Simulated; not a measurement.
# ClF2H3W: molecular dynamics, part 2 of 2

The plan is to follow the molecule's vibrations and see whether its bonds hold. The start is relaxed first. Runs: 150 steps of 0.25 fs under a Langevin thermostat at 100 K; 40 steps of 2.5 fs under a Nosé-Hoover thermostat at 300 K.

RKS PBE0-D4/def2-SVP. The steps go on from the part before.

**6. Positions and forces**

Positions (Å) and forces (eV/Å):

```xyz
7
time_fs=4.8 T=65 dE=0.0125
W    -0.001    0.327    0.077   -0.578   -0.081   -0.138
Cl    0.003    0.141    2.312   -0.031   -0.016   -0.084
H     1.338   -0.633    0.012    0.263   -0.231    0.031
F     0.019    2.230   -0.102    0.035   -0.050    0.016
H    -1.300   -0.754   -0.020    0.256    0.166    0.151
H     0.001   -1.406   -0.074    0.039    0.179   -0.018
F    -0.016    0.244   -1.763    0.017    0.034    0.043
7
time_fs=9.5 T=85 dE=0.0161
W    -0.004    0.327    0.076    0.463   -0.069   -0.322
Cl    0.006    0.134    2.312   -0.052   -0.017   -0.132
H     1.406   -0.584   -0.018   -0.283    0.078    0.115
F     0.038    2.225   -0.105   -0.004    0.089    0.014
H    -1.247   -0.774   -0.032   -0.160   -0.167    0.143
H     0.022   -1.397   -0.077    0.067    0.066   -0.081
F    -0.031    0.256   -1.771   -0.030    0.020    0.263
7
time_fs=14.0 T=100 dE=0.0167
W    -0.006    0.327    0.074    0.028   -0.013   -0.320
Cl    0.008    0.126    2.313   -0.018   -0.003   -0.209
H     1.425   -0.502   -0.043    0.028   -0.144    0.145
F     0.055    2.221   -0.104   -0.007    0.192    0.003
H    -1.226   -0.825    0.003    0.015   -0.035    0.032
H     0.054   -1.391   -0.093    0.063    0.002   -0.066
F    -0.042    0.267   -1.778   -0.109    0.001    0.414
7
time_fs=18.8 T=98 dE=0.0302
W    -0.008    0.325    0.074   -0.294   -0.014   -0.227
Cl    0.013    0.116    2.313    0.016    0.003   -0.235
H     1.450   -0.425   -0.052    0.227   -0.263    0.131
F     0.072    2.221   -0.097   -0.026    0.147   -0.018
H    -1.204   -0.880    0.054    0.205    0.155   -0.144
H     0.092   -1.379   -0.144    0.059   -0.046    0.049
F    -0.058    0.280   -1.780   -0.186    0.018    0.443
7
time_fs=23.5 T=111 dE=0.0337
W    -0.010    0.323    0.074    0.726   -0.013    0.061
Cl    0.018    0.107    2.315   -0.001   -0.008   -0.252
H     1.489   -0.403   -0.054   -0.190    0.021    0.141
F     0.088    2.221   -0.086   -0.111    0.082   -0.004
H    -1.125   -0.931    0.066   -0.197   -0.111   -0.231
H     0.133   -1.375   -0.186    0.012    0.004    0.183
F    -0.079    0.289   -1.770   -0.240    0.025    0.101
7
time_fs=28.0 T=148 dE=0.0382
W    -0.013    0.322    0.075    1.020   -0.440    0.567
Cl    0.025    0.095    2.320   -0.054   -0.009   -0.280
H     1.507   -0.388   -0.044   -0.327    0.162    0.104
F     0.099    2.219   -0.072   -0.158    0.110    0.040
H    -1.079   -0.988    0.026   -0.136   -0.040   -0.134
H     0.184   -1.388   -0.183   -0.126    0.220    0.210
F    -0.103    0.298   -1.748   -0.220   -0.003   -0.507
7
time_fs=32.8 T=121 dE=0.0497
W    -0.014    0.322    0.076   -0.084   -0.250    1.068
Cl    0.033    0.083    2.325   -0.119    0.003   -0.327
H     1.475   -0.358   -0.025    0.349   -0.097   -0.004
F     0.110    2.219   -0.057   -0.102    0.149    0.095
H    -1.059   -1.047   -0.047    0.215    0.314    0.163
H     0.197   -1.381   -0.114   -0.142   -0.032   -0.040
F    -0.131    0.305   -1.732   -0.117   -0.087   -0.955
7
time_fs=37.5 T=98 dE=0.0658
W    -0.015    0.323    0.076    0.216    0.252    1.380
Cl    0.045    0.072    2.332   -0.190    0.036   -0.441
H     1.492   -0.335    0.004    0.229   -0.070   -0.082
F     0.114    2.216   -0.046   -0.075    0.309    0.118
H    -1.015   -1.048   -0.070   -0.119   -0.026    0.276
H     0.178   -1.369   -0.063   -0.001   -0.337   -0.221
F    -0.155    0.312   -1.727   -0.060   -0.163   -1.032
```

On run 1: Against a set 100 K the second half averages 119 K with a spread of 21 K. No bond forms or breaks.

**7. Run 2**

40 steps of 2.5 fs under a Nosé-Hoover thermostat at 300 K, starting from the last frame of an earlier run, with new velocities.

input.yaml reads:

```yaml
crystal:
  periodic: [false, false, false]
  atoms:
    - { symbol: W, position_ang: [-0.015387, 0.322665, 0.076115] }
    - { symbol: Cl, position_ang: [0.044702, 0.071743, 2.332118] }
    - { symbol: H, position_ang: [1.491728, -0.334898, 0.003689] }
    - { symbol: F, position_ang: [0.11422, 2.216006, -0.045554] }
    - { symbol: H, position_ang: [-1.014619, -1.047512, -0.070383] }
    - { symbol: H, position_ang: [0.177974, -1.369283, -0.063302] }
    - { symbol: F, position_ang: [-0.154735, 0.31212, -1.727222] }
basis:
  gaussian: { orbitals: def2-SVP }
hamiltonian:
  xc: pbe0
  dispersion: d4
md:
  timestep: 2.5
  n_steps: 40
  ensemble: nvt_nose_hoover
  temperature: 300.0
  initial_velocities: maxwell_boltzmann
  seed: 623856
  nose_hoover: { tau: 20.0, chain_length: 3 }
```

Run with:

```sh
$ dft run input.yaml --threads 1 --pin off --max-ram 2048MiB --backend cpu --events-out ev --progress --plain --runs-dir out
```

Output, shortened:

```text
Warning: RAYON_NUM_THREADS=1 ignored (pool sized by the plan → 1); use --threads N
[...]
Functional definition: PBE0
[...]
969 factors; integrals over basis functions are off by at most 3.4e-4 eV
[...]
mean field -19815.00320127 eV, -728.1879365552 hartree, gradient 8.4e-5 eV, S^2 0.000000; 0 other end points of the search recorded, 0 dependent functions left out
[...]
reference -19815.00324977 eV, -728.1879383376 hartree; 26, 26 occupied and 67, 67 virtual orbitals, 969 factors
md step     0: t =     0.00 fs  T =   300.0 K  F+E_penalty+E_count = -19815.13506754 eV  E_kin = 0.193890 eV  conserved = -19814.94117754 eV  (31 SCF iters)
[...]
md step    10: t =    25.00 fs  T =   252.8 K  F+E_penalty+E_count = -19815.05564182 eV  E_kin = 0.163399 eV  conserved = -19814.94044535 eV  (35 SCF iters, 31 dispersion substeps)
[...]
md step    40: t =   100.00 fs  T =   208.3 K  F+E_penalty+E_count = -19814.88982670 eV  E_kin = 0.134640 eV  conserved = -19814.92998398 eV  (31 SCF iters, 35 dispersion substeps)
Total energy: -19814.88987448 eV, -728.1837718723 hartree
Atom 0 at     0.016410     0.368130     0.087146 Å, force    -0.146225    -0.546388     1.377953 eV/Å
Atom 1 at    -0.010622    -0.062562     2.263798 Å, force     0.282669     0.336668     0.919905 eV/Å
Atom 2 at     0.924435    -1.089211    -0.062710 Å, force    -0.087302     0.200912     0.263285 eV/Å
Atom 3 at     0.037527     2.281772    -0.120683 Å, force     0.259572    -0.550511     0.149011 eV/Å
Atom 4 at    -1.395846    -0.447749     0.213637 Å, force    -0.583989    -0.154010    -0.100987 eV/Å
Atom 5 at    -0.345982    -1.382485     0.140191 Å, force     0.536480     0.729248    -0.336810 eV/Å
Atom 6 at    -0.204367     0.065911    -1.653698 Å, force    -0.261204    -0.015919    -2.272356 eV/Å
Dipole moment:     0.054696    -0.245003     0.136305 e Å
```

It took 3.6 min on 1 thread of Arm Neoverse V1, shared host; peak memory 0.19 GiB.

**8. Frames and traces**

One step in 3; energies are changes from step 0:

```
time (fs)  T (K)  potential energy change (meV/atom)  conserved energy change (meV/atom)
      0.0    300                                 0.0                                0.00
      7.5    232                                 7.1                                0.45
     15.0    302                                 2.4                                0.21
     22.5    244                                11.2                                0.60
     30.0    247                                16.6                                0.66
     37.5    300                                22.7                                0.97
     45.0    418                                24.9                                1.16
     52.5    397                                33.4                                1.44
     60.0    393                                34.1                                1.59
     67.5    412                                28.7                                1.10
     75.0    243                                39.7                                1.37
     82.5    271                                34.7                                1.07
     90.0    355                                23.8                                0.58
     97.5    207                                35.2                                1.08
    100.0    208                                35.0                                1.60
```

time (fs), T (K) and a bar:
```
      0.0        300 ###########
      5.0        216 #
      7.5        232 ###
     12.5        280 #########
     17.5        300 ###########
     22.5        244 #####
     25.0        253 ######
     30.0        247 #####
     35.0        278 #########
     40.0        354 ##################
     42.5        378 #####################
     47.5        459 ##############################
     52.5        397 #######################
     57.5        415 #########################
     60.0        393 ######################
     65.0        440 ############################
     70.0        381 #####################
     75.0        243 #####
     77.5        203 
     82.5        271 ########
     87.5        400 #######################
     92.5        279 #########
     95.0        258 ######
    100.0        208 #
```

**9. Snapshots as a file**

Extended XYZ, with forces in eV/Å:

```xyz
7
time_fs=12.5 T=280 dE=0.0278
W    -0.012    0.326    0.092    0.706   -0.257    0.142
Cl    0.039    0.052    2.321   -0.110   -0.023   -0.103
H     1.471   -0.397   -0.051    0.147    0.087    0.042
F     0.101    2.174   -0.144   -0.104    1.291    0.071
H    -1.043   -0.976   -0.069   -0.493   -0.286    0.034
H     0.206   -1.310   -0.238   -0.062   -0.591   -0.120
F    -0.158    0.359   -1.752   -0.084   -0.221   -0.066
7
time_fs=25.0 T=253 dE=0.0794
W    -0.005    0.321    0.108    0.398    1.031   -2.011
Cl    0.028    0.031    2.305    0.002   -0.030    0.397
H     1.512   -0.359   -0.057   -0.230   -0.194    0.045
F     0.078    2.207   -0.238   -0.050   -0.420    0.489
H    -1.231   -0.800    0.057   -0.233   -0.150   -0.197
H     0.037   -1.307   -0.393    0.254    0.033    0.278
F    -0.168    0.394   -1.784   -0.142   -0.271    0.998
7
time_fs=37.5 T=300 dE=0.1590
W     0.005    0.324    0.112    0.098    0.685   -1.839
Cl    0.014    0.005    2.303   -0.068    0.055    0.441
H     1.395   -0.629   -0.023   -0.337    0.192   -0.065
F     0.046    2.223   -0.309    0.063   -0.812    0.984
H    -1.423   -0.551   -0.013    0.374   -0.164    0.209
H     0.071   -1.392   -0.258   -0.298    0.775    0.055
F    -0.190    0.408   -1.747    0.169   -0.731    0.213
7
time_fs=50.0 T=428 dE=0.2048
W     0.018    0.341    0.103   -0.992   -1.241    0.940
Cl   -0.008   -0.030    2.321    0.152    0.178    0.052
H     1.093   -0.973   -0.113   -0.017    0.358   -0.068
F     0.010    2.187   -0.324    0.307    0.440    0.883
H    -1.438   -0.551    0.127    0.514    0.451   -0.076
H    -0.212   -1.378   -0.216    0.180    0.620    0.199
F    -0.210    0.362   -1.686   -0.144   -0.806   -1.929
7
time_fs=62.5 T=417 dE=0.2153
W     0.029    0.357    0.100   -1.620   -1.137    0.553
Cl   -0.026   -0.062    2.342    0.353    0.266   -0.640
H     0.939   -1.006   -0.268    0.328   -0.109    0.267
F    -0.009    2.183   -0.278    0.339    1.201    0.005
H    -1.495   -0.383    0.209    0.472    0.470   -0.184
H    -0.427   -1.234   -0.121    0.144   -0.728   -0.187
F    -0.241    0.250   -1.740   -0.016    0.036    0.185
7
time_fs=75.0 T=243 dE=0.2778
W     0.031    0.363    0.099   -0.702    0.735   -0.775
Cl   -0.030   -0.081    2.338    0.210    0.399   -0.904
H     1.023   -0.975   -0.095    0.055   -0.206   -0.051
F    -0.003    2.250   -0.226    0.047   -0.135   -0.039
H    -1.590    0.004    0.116    0.265   -0.434    0.170
H    -0.264   -1.249   -0.079   -0.563   -0.919   -0.068
F    -0.268    0.145   -1.782    0.688    0.559    1.668
7
time_fs=87.5 T=400 dE=0.1404
W     0.027    0.365    0.092   -0.509    0.112    0.147
Cl   -0.025   -0.081    2.301    0.231    0.472   -0.097
H     0.997   -1.023    0.039   -0.060    0.033   -0.234
F     0.011    2.298   -0.176    0.179   -0.884    0.145
H    -1.518   -0.149    0.213   -0.288   -0.199   -0.047
H    -0.352   -1.303    0.030    0.114    0.094    0.052
F    -0.247    0.091   -1.712    0.334    0.372    0.032
7
time_fs=100.0 T=208 dE=0.2452
W     0.016    0.368    0.087   -0.146   -0.546    1.378
Cl   -0.011   -0.063    2.264    0.283    0.337    0.920
H     0.924   -1.089   -0.063   -0.087    0.201    0.263
F     0.037    2.282   -0.121    0.260   -0.550    0.149
H    -1.396   -0.448    0.214   -0.584   -0.154   -0.101
H    -0.346   -1.383    0.140    0.536    0.729   -0.337
F    -0.204    0.066   -1.654   -0.261   -0.016   -2.272
```

On run 2: Against a set 300 K the second half averages 334 K, going from 428 to 208 K over that half. The conserved energy strays from its start by at most 1.60 meV/atom, 5.5 % of the mean kinetic energy, which is poor: the step of 2.5 fs is too long for the fastest motion. No bond forms or breaks.

**10. Outcome**

What follows sums up all 2 parts.

| quantity | value |
| --- | --- |
| relaxation of the start | 8 moves, 3.264 eV lower |
| run 1: length | 150 steps of 0.25 fs |
| run 1: temperature, first and last step | 86 and 98 K |
| run 1: temperature, second half | mean 119 K, from 83 to 156 K |
| run 1: potential energy, second half | +6 meV/atom from this run's first step |
| run 1: bonds formed or broken | 0 |
| run 2: length | 40 steps of 2.5 fs |
| run 2: temperature, first and last step | 300 and 208 K |
| run 2: temperature, second half | mean 334 K, from 203 to 440 K |
| run 2: potential energy, second half | +32 meV/atom from this run's first step |
| run 2: largest change of the conserved energy | 1.60 meV/atom |
| run 2: bonds formed or broken | 0 |

Mean temperatures of the second halves: 119 K, 334 K. No bond formed or broke in any run. Averages from a run of 100 fs with 7 atoms are rough. The nuclei move classically, without zero-point motion, which matters most for hydrogen.
